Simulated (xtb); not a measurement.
# C2H7BNO− (SMILES [BH3-]N(C)C=O) at GFN2-xTB

Aim: the vertical singlet–triplet gap of C2H7BNO− at GFN2-xTB, from 2 runs. 

The results are computed with xtb 6.7.1.

### Step 1. The structure to begin with

The species is C2H7BNO− (12 atoms), meant as a singlet with charge -1. SMILES: `[BH3-]N(C)C=O`. The coordinates come from a GFN2-xTB relaxation. This is one conformer, not always the lowest.

Bond lengths: B1–N2 1.572 Å, N2–C3 1.442 Å, N2–C4 1.312 Å, C4–O5 1.236 Å, B1–H6 1.211 Å, B1–H7 1.214 Å, B1–H8 1.214 Å, C3–H9 1.097 Å, C3–H10 1.098 Å, C3–H11 1.088 Å, C4–H12 1.109 Å. Some angles: B1–N2–C3 121.9°, B1–N2–C4 122.2°, C3–N2–C4 115.9°, N2–C4–O5 127.5°, N2–B1–H6 108.1°, N2–B1–H7 108.9°, N2–B1–H8 108.9°, N2–C3–H9 110.8°, N2–C3–H10 110.8°, N2–C3–H11 109.0°.

### Step 2. Energy and forces at GFN2-xTB

geom.xyz reads:

```xyz
12
C2H7BNO
B     -0.75604000    -0.16499000     1.26759000
N     -0.06252000    -0.04098000    -0.13749000
C      1.26327000     0.50628000    -0.28691000
C     -0.64823000    -0.43500000    -1.24323000
O     -0.19526000    -0.38759000    -2.39223000
H      0.00012000     0.28445000     2.10043000
H     -1.78929000     0.47218000     1.25262000
H     -0.98176000    -1.33677000     1.49269000
H      1.25410000     1.36936000    -0.96462000
H      1.94655000    -0.23717000    -0.71700000
H      1.63196000     0.81452000     0.68875000
H     -1.66289000    -0.84431000    -1.06061000
```

Started as:

```sh
$ xtb geom.xyz --chrg -1 --gfn2 --json --grad > run.log
```

The program printed:

```text
* xtb version 6.7.1
[...]
          :  # basis functions                  27          :
[...]
          :  # electrons                        30          :
[...]
          :  Hamiltonian                  GFN2-xTB          :
[...]
          :  net charge                         -1          :
          :  unpaired electrons                  0          :
[...]
   *** convergence criteria satisfied after 12 iterations ***
[...]
         ::                     SUMMARY                     ::
         :::::::::::::::::::::::::::::::::::::::::::::::::::::
         :: total energy             -16.317796576835 Eh    ::
         :: gradient norm              0.000628662202 Eh/a0 ::
         :: HOMO-LUMO gap              4.564400799277 eV    ::
         ::.................................................::
         :: SCC energy               -16.484354334357 Eh    ::
         :: -> isotropic ES            0.181168595067 Eh    ::
         :: -> anisotropic ES          0.014103899189 Eh    ::
         :: -> anisotropic XC          0.004133559684 Eh    ::
         :: -> dispersion             -0.008842256591 Eh    ::
         :: repulsion energy           0.166557757522 Eh    ::
         :: add. restraining           0.000000000000 Eh    ::
         :: total charge              -1.000000000000 e     ::
         :::::::::::::::::::::::::::::::::::::::::::::::::::::
[...]
        15        2.0000           -0.1809494              -4.9239 (HOMO)
        16                         -0.0132108              -0.3595 (LUMO)
[...]
     #   Z          covCN         q      C6AA      α(0)
     1   5 B        3.591     0.226    18.332     7.033
     2   7 N        2.647    -0.201    25.371     7.481
     3   6 C        3.717     0.002    20.658     6.493
     4   6 C        2.728     0.249    22.825     7.822
     5   8 O        0.857    -0.551    24.943     6.696
     6   1 H        0.920    -0.245    14.891     6.035
     7   1 H        0.919    -0.242    14.641     5.984
     8   1 H        0.919    -0.243    14.659     5.988
     9   1 H        0.924     0.014     2.832     2.632
    10   1 H        0.924     0.013     2.849     2.640
    11   1 H        0.925     0.026     2.648     2.545
    12   1 H        0.922    -0.048     4.033     3.141
[...]
molecular dipole:
                 x           y           z       tot (Debye)
 q only:        1.182       0.557       0.356
   full:        1.204       0.556       0.298       3.455
molecular quadrupole (traceless):
[...]
          | TOTAL ENERGY              -16.317796576835 Eh   |
          | GRADIENT NORM               0.000628662202 Eh/α |
          | HOMO-LUMO GAP               4.564400799277 eV   |
           -------------------------------------------------
[...]
```

Standard error:

```text
normal termination of xtb
```

Wall time 0.031 s (1 thread of Intel Xeon 6975P-C (Granite Rapids), shared host).

### Step 3. The triplet, same level

input.xyz reads:

```xyz
12

B     -0.75604    -0.16499     1.26759
N     -0.06252    -0.04098    -0.13749
C      1.26327     0.50628    -0.28691
C     -0.64823    -0.43500    -1.24323
O     -0.19526    -0.38759    -2.39223
H      0.00012     0.28445     2.10043
H     -1.78929     0.47218     1.25262
H     -0.98176    -1.33677     1.49269
H      1.25410     1.36936    -0.96462
H      1.94655    -0.23717    -0.71700
H      1.63196     0.81452     0.68875
H     -1.66289    -0.84431    -1.06061
```

Started as:

```sh
$ xtb input.xyz --grad --json -c -1 --uhf 2 -P 1 > run.log 2> xtb.err
```

The program printed:

```text
* xtb version 6.7.1
[...]
          :  # basis functions                  27          :
[...]
          :  # electrons                        30          :
[...]
          :  Hamiltonian                  GFN2-xTB          :
[...]
          :  net charge                         -1          :
          :  unpaired electrons                  2          :
[...]
   *** convergence criteria satisfied after 17 iterations ***
[...]
         ::                     SUMMARY                     ::
         :::::::::::::::::::::::::::::::::::::::::::::::::::::
         :: total energy             -16.122890982034 Eh    ::
         :: gradient norm              0.234461481997 Eh/a0 ::
         :: HOMO-LUMO gap              5.042267654376 eV    ::
         ::.................................................::
         :: SCC energy               -16.289448739557 Eh    ::
         :: -> isotropic ES            0.177715970519 Eh    ::
         :: -> anisotropic ES          0.010354268805 Eh    ::
         :: -> anisotropic XC          0.003939186835 Eh    ::
         :: -> dispersion             -0.008178495190 Eh    ::
         :: repulsion energy           0.166557757522 Eh    ::
         :: add. restraining           0.000000000000 Eh    ::
         :: total charge              -1.000000000000 e     ::
         :::::::::::::::::::::::::::::::::::::::::::::::::::::
[...]
        16        1.0000            0.0387317               1.0539 (HOMO)
        17                          0.2240316               6.0962 (LUMO)
[...]
     #   Z          covCN         q      C6AA      α(0)
     1   5 B        3.591     0.206    18.626     7.089
     2   7 N        2.647    -0.176    24.808     7.397
     3   6 C        3.717     0.003    20.643     6.490
     4   6 C        2.728     0.093    25.919     8.335
     5   8 O        0.857    -0.537    24.612     6.651
     6   1 H        0.920    -0.234    13.774     5.804
     7   1 H        0.919    -0.167     8.592     4.584
     8   1 H        0.919    -0.166     8.569     4.578
     9   1 H        0.924     0.019     2.747     2.592
    10   1 H        0.924     0.018     2.768     2.602
    11   1 H        0.925     0.014     2.819     2.625
    12   1 H        0.922    -0.074     4.736     3.403
[...]
molecular dipole:
                 x           y           z       tot (Debye)
 q only:        1.079       0.597       1.061
   full:        1.124       0.618       1.097       4.290
molecular quadrupole (traceless):
[...]
          | TOTAL ENERGY              -16.122890982034 Eh   |
          | GRADIENT NORM               0.234461481997 Eh/α |
          | HOMO-LUMO GAP               5.042267654376 eV   |
           -------------------------------------------------
[...]
```

Standard error:

```text
normal termination of xtb
```

Run time: 0.035 s. Hardware: 1 thread of Intel Xeon 6975P-C (Granite Rapids), shared host.

### Step 4. Summary of results

At GFN2-xTB:

```
                                        quantity          value
                           singlet: total energy   -16.31780 Eh
                            singlet: HOMO energy       -4.92 eV
                            singlet: LUMO energy       -0.36 eV
                          singlet: HOMO–LUMO gap        4.56 eV
                      singlet: dispersion energy  -23.22 kJ/mol
               singlet: largest force on an atom     0.017 eV/Å
         singlet: mean polarisability (D4 model)     64.5 bohr³
                           triplet: total energy   -16.12289 Eh
            triplet: HOMO energy (partly filled)        1.05 eV
                            triplet: LUMO energy        6.10 eV
                      triplet: dispersion energy  -21.47 kJ/mol
               triplet: largest force on an atom     7.948 eV/Å
         triplet: mean polarisability (D4 model)     62.2 bohr³
vertical energy of the triplet above the singlet       5.304 eV
```

The method runs without spin polarisation, so open shells lack the exchange term that lowers high spin: such gaps come out too high and can have the wrong sign. At this shape the triplet lies 5.30 eV (122 kcal/mol) above the singlet. For an anion a state so high probably lies above electron detachment. The HOMO (triplet) lies at positive energy, 1.05 eV: the electron is unbound at this level or held by a compact basis; values depend on the basis.
